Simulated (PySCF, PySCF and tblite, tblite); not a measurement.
**C₅H₈O₂: conformers and averaged spectra**

Aim: find the conformers of C₅H₈O₂ (`COC(=O)C1CC1`), weigh them, and average their properties.

Computed with tblite 0.8.0 (tight binding) and PySCF 2.14.0 (DFT, with response routines of our own); each step states its level. Atoms count from 0 throughout.

### Step 1. The molecule as given

15 atoms, charge 0, multiplicity 1; geometry from: MMFF94s geometry.

Bonds of the start (Å): C0–H7 1.09, C0–H8 1.09, C0–H9 1.09, C0–O1 1.44, C2–C4 1.50, C2–O3 1.24, C4–C5 1.52, C4–C6 1.52, C4–H10 1.08, C5–C6 1.50, C5–H11 1.08, C5–H12 1.09, C6–H13 1.09, C6–H14 1.08, O1–C2 1.34.

### Step 2. GFN2-xTB relaxation, conformer 1

The job: settings as JSON, then the geometry in Å.

```
{"job": {"xc": "GFN2-xTB", "basis": "xTB", "kind": "relax"}, "charge": 0, "multiplicity": 1}
C      2.773800    -0.014700     0.203600
O      1.417000    -0.250000     0.611700
C      0.500300     0.075600    -0.307800
O      0.718100     0.553600    -1.426400
C     -0.884600    -0.197600     0.188000
C     -2.033400     0.712400    -0.203900
C     -1.954000    -0.671300    -0.775100
H      3.013500    -0.606400    -0.674600
H      2.923900     1.050200     0.006200
H      3.427700    -0.311900     1.022500
H     -0.922100    -0.611900     1.182600
H     -1.831000     1.541100    -0.867300
H     -2.789800     0.919200     0.557300
H     -1.699900    -0.776100    -1.824900
H     -2.664100    -1.404100    -0.408400
```

The run is started by

```bash
$ OMP_NUM_THREADS=1 python ens_run.py task.json out
```

The driver reads the study from task.json and runs its stages one after another.

Output:

```text
step      E/eV     max force
  0    -623.09735    2.333
  1    -623.13069    2.488
  2    -623.16756    0.250
  3    -623.17331    0.232
  4    -623.17889    0.220
  5    -623.18174    0.193
  6    -623.18637    0.147
  7    -623.18848    0.116
  8    -623.18984    0.077
  9    -623.19075    0.067
 10    -623.19165    0.076
 11    -623.19241    0.074
 12    -623.19296    0.070
 13    -623.19329    0.051
 14    -623.19348    0.038
 15    -623.19348    0.038
 16    -623.19354    0.028
 17    -623.19364    0.041
 18    -623.19368    0.023
 19    -623.19373    0.040
 20    -623.19383    0.037
 21    -623.19388    0.020
 22    -623.19398    0.025
 23    -623.19411    0.053
 24    -623.19425    0.055
 25    -623.19433    0.028
 26    -623.19437    0.016
 27    -623.19440    0.030
 28    -623.19445    0.041
 29    -623.19450    0.035
 30    -623.19453    0.015
 31    -623.19455    0.013
 32    -623.19457    0.017
 33    -623.19459    0.020
 34    -623.19461    0.012
 35    -623.19462    0.007
 36    -623.19462    0.007
 37    -623.19463    0.007
 38    -623.19463    0.004
```

The energy fell by 0.097 eV, and the atoms moved 0.04 Å (root mean square).

GFN2-xTB relaxation, conformer 2:

The job: settings as JSON, then the geometry in Å.

```
{"job": {"xc": "GFN2-xTB", "basis": "xTB", "kind": "relax"}, "charge": 0, "multiplicity": 1}
C      2.323600     0.660600    -0.586900
O      0.960100     0.292300    -0.439200
C      0.504500     0.077900     0.806400
O      1.181600     0.187900     1.797800
C     -0.927300    -0.302000     0.821700
C     -1.876500     0.287900    -0.192400
C     -1.497000    -1.145200    -0.292900
H      2.734600     0.963600     0.408600
H      2.891400    -0.217600    -0.987700
H      2.359600     1.510800    -1.311700
H     -1.292000    -0.470000     1.826400
H     -1.461700     0.974400    -0.913400
H     -2.867600     0.544700     0.148500
H     -0.822700    -1.437100    -1.082400
H     -2.220900    -1.898600    -0.022700
```

Output:

```text
step      E/eV     max force
  0    -623.12876    0.871
  1    -623.15461    0.473
  2    -623.16503    0.252
  3    -623.16592    0.139
  4    -623.16661    0.109
  5    -623.16674    0.078
  6    -623.16679    0.022
  7    -623.16681    0.010
  8    -623.16681    0.010
  9    -623.16682    0.005
 10    -623.16682    0.004
```

The energy fell by 0.038 eV, and the atoms moved 0.01 Å (root mean square).

### Step 3. DFT optimisation, start 1: PBE0-D3(BJ)/def2-SVP

The job: settings as JSON, then the geometry in Å.

```
{"job": {"kind": "geom", "xc": "PBE0", "basis": "def2-SVP", "d3": "d3bj", "grid": 1, "maxiter": 40}, "charge": 0, "multiplicity": 1}
C      2.746017    -0.007929     0.193094
O      1.402260    -0.242541     0.589342
C      0.458414     0.078899    -0.312027
O      0.645555     0.068770    -1.501982
C     -0.811927     0.438223     0.359463
C     -1.667910     1.499715    -0.287537
C     -2.098753     0.079160    -0.342774
H      2.984573    -0.588561    -0.700390
H      2.897145     1.051020    -0.026346
H      3.367988    -0.318304     1.028571
H     -0.768569     0.383383     1.437977
H     -1.282690     1.943505    -1.192690
H     -2.190026     2.184333     0.362767
H     -2.005633    -0.437665    -1.285584
H     -2.926702    -0.244864     0.268485
```

Output:

```text
step      E/eV     max force
  0     -9391.70195   0.7332
  1     -9391.80334   0.4221
  2     -9391.83031   0.6423
  3     -9391.83721   0.4810
  4     -9391.82932   0.7899
  5     -9391.85110   0.3463
  6     -9391.85685   0.1981
  7     -9391.85871   0.2699
  8     -9391.86189   0.1294
  9     -9391.86273   0.0544
 10     -9391.86336   0.0410
 11     -9391.86384   0.0411
 12     -9391.86428   0.0269
 13     -9391.86465   0.0143
```

Wall time 98 s (1 thread of Arm Neoverse V2, shared host); peak memory 0.52 GiB.

Relaxing gained 0.163 eV and moved the atoms by 0.25 Å on average (rms).

### Step 4. DFT optimisation, start 2: PBE0-D3(BJ)/def2-SVP

The job: settings as JSON, then the geometry in Å.

```
{"job": {"kind": "geom", "xc": "PBE0", "basis": "def2-SVP", "d3": "d3bj", "grid": 1, "maxiter": 40}, "charge": 0, "multiplicity": 1}
C      2.322709     0.660352    -0.585839
O      0.959414     0.291826    -0.440284
C      0.504584     0.078058     0.805561
O      0.955408     0.615782     1.785727
C     -0.617498    -0.888761     0.833905
C     -1.608503    -0.929013    -0.303541
C     -0.642147    -2.045126    -0.135508
H      2.733212     0.957963     0.380864
H      2.883664    -0.190538    -0.976389
H      2.366832     1.488816    -1.291631
H     -0.984220    -1.055622     1.838090
H     -1.450814    -0.239748    -1.118000
H     -2.644975    -1.091090    -0.050637
H      0.175358    -2.118141    -0.835296
H     -0.997476    -2.993995     0.235862
```

Output:

```text
step      E/eV     max force
  0     -9391.66560   0.5586
  1     -9391.74934   0.3756
  2     -9391.76612   0.6953
  3     -9391.78132   0.4008
  4     -9391.78051   0.4099
  5     -9391.79271   0.2062
  6     -9391.78176   0.7510
  7     -9391.79666   0.2145
  8     -9391.79853   0.0687
  9     -9391.79907   0.0483
 10     -9391.79921   0.0286
 11     -9391.79923   0.0114
```

Run time: 86 s. Hardware: 1 thread of Arm Neoverse V2, shared host; peak memory 0.53 GiB.

Gain 0.134 eV; displacement 0.22 Å root mean square.

### Step 5. Shieldings, conformer 1: PBE0/pcSseg-1 in chloroform

The job: settings as JSON, then the geometry in Å.

```
{"job": {"xc": "PBE0", "basis": "pcSseg-1", "solvent": "chloroform", "kind": "nmr", "pop": true}, "charge": 0, "multiplicity": 1}
C      2.751790    -0.112698     0.159658
O      1.444470     0.067414     0.673435
C      0.497412     0.333572    -0.233729
O      0.717507     0.413119    -1.416914
C     -0.831683     0.512620     0.397371
C     -1.775250     1.484500    -0.268630
C     -2.027430     0.026815    -0.386415
H      2.781224    -0.947812    -0.556100
H      3.098046     0.795039    -0.356749
H      3.395081    -0.328364     1.021196
H     -0.847876     0.425324     1.485149
H     -1.384509     1.999766    -1.149754
H     -2.414007     2.083134     0.384761
H     -1.809710    -0.446182    -1.347256
H     -2.845323    -0.419102     0.184346
```

Output:

```text
coarse grid: 12568 points
cycle   1  E = -345.1600258181  dE =  1.146e+00  |g| = 8.494e-01  |ddm| = 3.342e+00
cycle   2  E = -344.9201203448  dE =  2.399e-01  |g| = 1.434e+00  |ddm| = 1.431e+00
cycle   3  E = -345.2852700393  dE = -3.651e-01  |g| = 2.016e-01  |ddm| = 1.011e+00
cycle   4  E = -345.2923198015  dE = -7.050e-03  |g| = 7.101e-02  |ddm| = 1.650e-01
cycle   5  E = -345.2931064770  dE = -7.867e-04  |g| = 1.758e-02  |ddm| = 4.307e-02
cycle   6  E = -345.2931707518  dE = -6.427e-05  |g| = 4.688e-03  |ddm| = 1.619e-02
cycle   7  E = -345.2931753588  dE = -4.607e-06  |g| = 9.682e-04  |ddm| = 3.958e-03
final grid: 121432 points
cycle   8  E = -345.3555668938  dE = -2.308e-05  |g| = 1.351e-02  |ddm| = 2.566e-02
cycle   9  E = -345.3555242136  dE =  4.268e-05  |g| = 2.046e-02  |ddm| = 2.131e-02
cycle  10  E = -345.3556014495  dE = -7.724e-05  |g| = 1.800e-03  |ddm| = 1.295e-02
cycle  11  E = -345.3556020444  dE = -5.949e-07  |g| = 3.449e-04  |ddm| = 1.165e-03
cycle  12  E = -345.3556020618  dE = -1.731e-08  |g| = 1.657e-04  |ddm| = 3.205e-04
cycle  13  E = -345.3556020669  dE = -5.164e-09  |g| = 2.807e-05  |ddm| = 1.193e-04
cycle  14  E = -345.3556020671  dE = -1.603e-10  |g| = 7.480e-06  |ddm| = 2.755e-05
converged SCF energy = -345.3556020671

GIAO shielding tensors (ppm)
atom      isotropic    diamagn.    paramagn.     s11        s22        s33       span
  0 C      131.896     243.237    -111.341    101.212    116.831    177.645     76.433
  1 O      140.665     401.313    -260.648    -45.501    228.599    238.897    284.398
  2 C        1.812     251.067    -249.255    -88.392     23.793     70.035    158.427
  3 O      -41.272     404.945    -446.217   -285.348   -184.965    346.496    631.844
  4 C      170.607     249.178     -78.571    135.980    150.660    225.182     89.203
  5 C      173.606     254.394     -80.789    145.345    171.865    203.608     58.263
  6 C      173.351     251.836     -78.486    144.925    171.795    203.331     58.406
  7 H       27.521      28.663      -1.142     23.678     25.384     33.500      9.822
  8 H       27.556      27.825      -0.269     23.689     25.392     33.588      9.898
  9 H       27.538      27.346       0.192     23.724     25.776     33.113      9.389
 10 H       29.695      32.008      -2.314     22.658     28.505     37.921     15.264
 11 H       30.355      30.757      -0.402     24.739     27.961     38.364     13.625
 12 H       30.299      29.515       0.784     24.697     25.742     40.459     15.763
 13 H       30.384      30.795      -0.410     24.812     27.978     38.364     13.551
 14 H       30.298      29.645       0.653     24.705     25.730     40.458     15.753
```

Wall time 17 s (1 thread of Arm Neoverse V2, shared host); peak memory 0.98 GiB.

Key values: HOMO -8.19 eV, LUMO 0.27 eV; dipole 1.99 D.

### Step 6. Single-point energy, conformer 1: B3LYP/def2-TZVP in chloroform

Changed since step 5:

```diff
@@ -1,2 +1,2 @@
-{"job": {"xc": "PBE0", "basis": "pcSseg-1", "solvent": "chloroform", "kind": "nmr", "pop": true}, "charge": 0, "multiplicity": 1}
+{"job": {"xc": "B3LYP", "basis": "def2-TZVP", "solvent": "chloroform", "kind": "sp"}, "charge": 0, "multiplicity": 1}
 C      2.751790    -0.112698     0.159658
```

Output:

```text
coarse grid: 12568 points
cycle   1  E = -345.7642198584  dE =  1.103e+00  |g| = 9.605e-01  |ddm| = 2.909e+00
cycle   2  E = -345.3920005641  dE =  3.722e-01  |g| = 1.721e+00  |ddm| = 1.879e+00
cycle   3  E = -345.9163559980  dE = -5.244e-01  |g| = 2.622e-01  |ddm| = 1.353e+00
cycle   4  E = -345.9281276741  dE = -1.177e-02  |g| = 9.907e-02  |ddm| = 2.517e-01
cycle   5  E = -345.9296030524  dE = -1.475e-03  |g| = 2.777e-02  |ddm| = 6.820e-02
cycle   6  E = -345.9297597935  dE = -1.567e-04  |g| = 6.798e-03  |ddm| = 2.372e-02
cycle   7  E = -345.9297693351  dE = -9.542e-06  |g| = 1.389e-03  |ddm| = 5.852e-03
final grid: 121432 points
cycle   8  E = -345.9234325665  dE = -6.565e-05  |g| = 7.376e-03  |ddm| = 6.938e-02
cycle   9  E = -345.9234187463  dE =  1.382e-05  |g| = 1.106e-02  |ddm| = 1.142e-02
cycle  10  E = -345.9234441567  dE = -2.541e-05  |g| = 1.670e-03  |ddm| = 7.042e-03
cycle  11  E = -345.9234446057  dE = -4.491e-07  |g| = 4.549e-04  |ddm| = 1.142e-03
cycle  12  E = -345.9234446362  dE = -3.051e-08  |g| = 2.096e-04  |ddm| = 4.438e-04
cycle  13  E = -345.9234446441  dE = -7.830e-09  |g| = 4.480e-05  |ddm| = 1.884e-04
cycle  14  E = -345.9234446444  dE = -3.356e-10  |g| = 1.146e-05  |ddm| = 3.342e-05
converged SCF energy = -345.9234446444
```

Wall time 19 s (1 thread of Arm Neoverse V2, shared host); peak memory 0.98 GiB.

In short: HOMO -7.88 eV, LUMO 0.00 eV; dipole 2.11 D.

### Step 7. Shieldings, conformer 2: PBE0/pcSseg-1 in chloroform

The job: settings as JSON, then the geometry in Å.

```
{"job": {"xc": "PBE0", "basis": "pcSseg-1", "solvent": "chloroform", "kind": "nmr", "pop": false}, "charge": 0, "multiplicity": 1}
C      2.315318     0.757353    -0.597682
O      1.134793    -0.003944    -0.424707
C      0.617081    -0.098064     0.814579
O      1.101887     0.421309     1.785534
C     -0.618694    -0.917367     0.833564
C     -1.566473    -0.891826    -0.341802
C     -0.755202    -2.109168    -0.083893
H      2.645096     1.170789     0.364672
H      3.095449     0.105312    -1.015514
H      2.107275     1.571459    -1.307168
H     -1.043784    -0.989084     1.836246
H     -1.281853    -0.260941    -1.186551
H     -2.634625    -0.909283    -0.112495
H      0.084555    -2.312085    -0.751843
H     -1.245275    -2.993697     0.329943
```

Output:

```text
coarse grid: 12568 points
cycle   1  E = -345.1569741679  dE =  1.140e+00  |g| = 8.487e-01  |ddm| = 3.349e+00
cycle   2  E = -344.9233797954  dE =  2.336e-01  |g| = 1.423e+00  |ddm| = 1.524e+00
cycle   3  E = -345.2814146975  dE = -3.580e-01  |g| = 2.038e-01  |ddm| = 1.091e+00
cycle   4  E = -345.2886883158  dE = -7.274e-03  |g| = 7.154e-02  |ddm| = 1.785e-01
cycle   5  E = -345.2895041688  dE = -8.159e-04  |g| = 1.726e-02  |ddm| = 4.484e-02
cycle   6  E = -345.2895663421  dE = -6.217e-05  |g| = 4.494e-03  |ddm| = 1.574e-02
cycle   7  E = -345.2895704715  dE = -4.129e-06  |g| = 1.011e-03  |ddm| = 3.669e-03
final grid: 121432 points
cycle   8  E = -345.3527162455  dE = -1.925e-05  |g| = 1.357e-02  |ddm| = 2.446e-02
cycle   9  E = -345.3526715466  dE =  4.470e-05  |g| = 2.072e-02  |ddm| = 2.266e-02
cycle  10  E = -345.3527508868  dE = -7.934e-05  |g| = 2.113e-03  |ddm| = 1.421e-02
cycle  11  E = -345.3527516886  dE = -8.019e-07  |g| = 3.261e-04  |ddm| = 1.340e-03
cycle  12  E = -345.3527517042  dE = -1.561e-08  |g| = 1.487e-04  |ddm| = 2.961e-04
cycle  13  E = -345.3527517086  dE = -4.352e-09  |g| = 2.669e-05  |ddm| = 1.163e-04
cycle  14  E = -345.3527517088  dE = -1.553e-10  |g| = 5.961e-06  |ddm| = 2.621e-05
converged SCF energy = -345.3527517088

GIAO shielding tensors (ppm)
atom      isotropic    diamagn.    paramagn.     s11        s22        s33       span
  0 C      136.102     243.305    -107.203     96.939    127.345    184.022     87.083
  1 O      170.672     403.464    -232.792    -17.168    257.262    271.922    289.090
  2 C        6.504     249.859    -243.355    -96.899     40.787     75.624    172.523
  3 O      -67.046     403.199    -470.245   -362.652   -159.696    321.209    683.861
  4 C      168.320     251.895     -83.575    130.287    143.988    230.684    100.398
  5 C      174.776     250.961     -76.184    147.326    171.682    205.321     57.995
  6 C      174.745     254.360     -79.615    147.316    171.708    205.210     57.894
  7 H       26.192      28.563      -2.371     22.062     25.886     30.628      8.566
  8 H       28.063      27.358       0.705     23.222     26.169     34.797     11.575
  9 H       28.058      28.438      -0.379     23.200     26.167     34.807     11.607
 10 H       29.799      31.105      -1.306     22.754     27.793     38.850     16.096
 11 H       30.240      31.179      -0.940     24.153     28.465     38.101     13.948
 12 H       30.318      29.397       0.920     24.587     25.791     40.575     15.988
 13 H       30.249      31.118      -0.868     24.182     28.467     38.099     13.917
 14 H       30.316      29.131       1.186     24.589     25.785     40.576     15.988
```

Run time: 16 s. Hardware: 1 thread of Arm Neoverse V2, shared host; peak memory 1 GiB.

In short: HOMO -7.99 eV, LUMO 0.29 eV; dipole 2.66 D.

### Step 8. Single-point energy, conformer 2: B3LYP/def2-TZVP in chloroform

Changed since step 7:

```diff
@@ -1,2 +1,2 @@
-{"job": {"xc": "PBE0", "basis": "pcSseg-1", "solvent": "chloroform", "kind": "nmr", "pop": false}, "charge": 0, "multiplicity": 1}
+{"job": {"xc": "B3LYP", "basis": "def2-TZVP", "solvent": "chloroform", "kind": "sp"}, "charge": 0, "multiplicity": 1}
 C      2.315318     0.757353    -0.597682
```

Output:

```text
coarse grid: 12568 points
cycle   1  E = -345.7605046227  dE =  1.098e+00  |g| = 9.610e-01  |ddm| = 2.880e+00
cycle   2  E = -345.4014971751  dE =  3.590e-01  |g| = 1.703e+00  |ddm| = 3.314e+00
cycle   3  E = -345.9120385036  dE = -5.105e-01  |g| = 2.624e-01  |ddm| = 2.704e+00
cycle   4  E = -345.9238929056  dE = -1.185e-02  |g| = 9.965e-02  |ddm| = 2.400e-01
cycle   5  E = -345.9254331266  dE = -1.540e-03  |g| = 2.728e-02  |ddm| = 7.527e-02
cycle   6  E = -345.9255846596  dE = -1.515e-04  |g| = 6.321e-03  |ddm| = 2.508e-02
cycle   7  E = -345.9255926430  dE = -7.983e-06  |g| = 1.468e-03  |ddm| = 5.221e-03
final grid: 121432 points
cycle   8  E = -345.9202517395  dE = -6.376e-05  |g| = 7.448e-03  |ddm| = 6.968e-02
cycle   9  E = -345.9202371744  dE =  1.457e-05  |g| = 1.121e-02  |ddm| = 1.245e-02
cycle  10  E = -345.9202635716  dE = -2.640e-05  |g| = 1.778e-03  |ddm| = 8.681e-03
cycle  11  E = -345.9202640869  dE = -5.153e-07  |g| = 4.476e-04  |ddm| = 1.848e-03
cycle  12  E = -345.9202641150  dE = -2.814e-08  |g| = 2.071e-04  |ddm| = 3.805e-04
cycle  13  E = -345.9202641226  dE = -7.597e-09  |g| = 4.176e-05  |ddm| = 1.559e-04
cycle  14  E = -345.9202641229  dE = -3.093e-10  |g| = 1.180e-05  |ddm| = 3.687e-05
converged SCF energy = -345.9202641229
```

Wall time 19 s (1 thread of Arm Neoverse V2, shared host); peak memory 0.98 GiB.

Key values: HOMO -7.70 eV, LUMO 0.02 eV; dipole 2.79 D.

### Step 9. Couplings, conformer 1: B3LYP/pcSseg-1+pcJ-1

The job: settings as JSON, then the geometry in Å.

```
{"job": {"xc": "B3LYP", "basis": {"default": "pcSseg-1", "H": "pcJ-1"}, "nuclei": ["H", "F", "P", "Si", "B"], "kind": "j"}, "charge": 0, "multiplicity": 1}
C      2.751790    -0.112698     0.159658
O      1.444470     0.067414     0.673435
C      0.497412     0.333572    -0.233729
O      0.717507     0.413119    -1.416914
C     -0.831683     0.512620     0.397371
C     -1.775250     1.484500    -0.268630
C     -2.027430     0.026815    -0.386415
H      2.781224    -0.947812    -0.556100
H      3.098046     0.795039    -0.356749
H      3.395081    -0.328364     1.021196
H     -0.847876     0.425324     1.485149
H     -1.384509     1.999766    -1.149754
H     -2.414007     2.083134     0.384761
H     -1.809710    -0.446182    -1.347256
H     -2.845323    -0.419102     0.184346
```

Output:

```text
coarse grid: 12568 points
cycle   1  E = -345.5199029655  dE =  1.106e+00  |g| = 9.475e-01  |ddm| = 3.067e+00
cycle   2  E = -345.1043759413  dE =  4.155e-01  |g| = 1.765e+00  |ddm| = 1.894e+00
cycle   3  E = -345.6658778254  dE = -5.615e-01  |g| = 3.164e-01  |ddm| = 1.447e+00
cycle   4  E = -345.6839438122  dE = -1.807e-02  |g| = 1.001e-01  |ddm| = 2.651e-01
cycle   5  E = -345.6854342586  dE = -1.490e-03  |g| = 2.897e-02  |ddm| = 6.271e-02
cycle   6  E = -345.6856140597  dE = -1.798e-04  |g| = 7.223e-03  |ddm| = 2.713e-02
cycle   7  E = -345.6856249808  dE = -1.092e-05  |g| = 1.533e-03  |ddm| = 6.711e-03
cycle   8  E = -345.6856254719  dE = -4.911e-07  |g| = 3.903e-04  |ddm| = 1.562e-03
final grid: 121432 points
cycle   9  E = -345.7615663533  dE = -4.179e-05  |g| = 6.921e-03  |ddm| = 2.031e-02
cycle  10  E = -345.7615547035  dE =  1.165e-05  |g| = 1.035e-02  |ddm| = 1.126e-02
cycle  11  E = -345.7615763362  dE = -2.163e-05  |g| = 1.642e-03  |ddm| = 7.272e-03
cycle  12  E = -345.7615768041  dE = -4.679e-07  |g| = 3.621e-04  |ddm| = 1.178e-03
cycle  13  E = -345.7615768202  dE = -1.613e-08  |g| = 2.086e-04  |ddm| = 3.771e-04
cycle  14  E = -345.7615768283  dE = -8.074e-09  |g| = 3.098e-05  |ddm| = 1.462e-04
cycle  15  E = -345.7615768285  dE = -1.797e-10  |g| = 9.490e-06  |ddm| = 3.073e-05
converged SCF energy = -345.7615768285

Indirect spin-spin couplings (Hz)
  i      j    bonds     total        FC       PSO       DSO        SD
  7 H    8 H    2    -13.272   -13.129     2.066    -2.209         -
  7 H    9 H    2    -11.072   -10.815     2.330    -2.587         -
  7 H   10 H    5     -0.216    -0.002     0.965    -1.179         -
  7 H   11 H    6     -0.176    -0.031     0.622    -0.767         -
  7 H   14 H    6     -0.162    -0.028     0.606    -0.740         -
  8 H    9 H    2    -11.050   -10.792     2.333    -2.591         -
  8 H   10 H    5     -0.210    -0.000     0.936    -1.145         -
  8 H   12 H    6     -0.158    -0.024     0.602    -0.735         -
  8 H   13 H    6     -0.182    -0.035     0.636    -0.782         -
 10 H   11 H    3      4.915     5.222     2.255    -2.563         -
 10 H   12 H    3      9.043     9.060     0.141    -0.158         -
 10 H   13 H    3      4.856     5.163     2.252    -2.559         -
 10 H   14 H    3      9.171     9.186     0.132    -0.147         -
 11 H   12 H    2     -4.329    -4.171     2.748    -2.906         -
 11 H   13 H    3     11.252    11.281     0.039    -0.068         -
 11 H   14 H    3      7.547     7.922     2.368    -2.743         -
 12 H   13 H    3      7.481     7.857     2.366    -2.742         -
 12 H   14 H    3     10.263    10.366     0.368    -0.471         -
 13 H   14 H    2     -4.325    -4.167     2.746    -2.904         -
```

Wall time 24 s (1 thread of Arm Neoverse V2, shared host); peak memory 0.88 GiB.

In short: HOMO -7.71 eV, LUMO 0.12 eV; dipole 1.64 D.

(Part 1 of 2 ends here.)
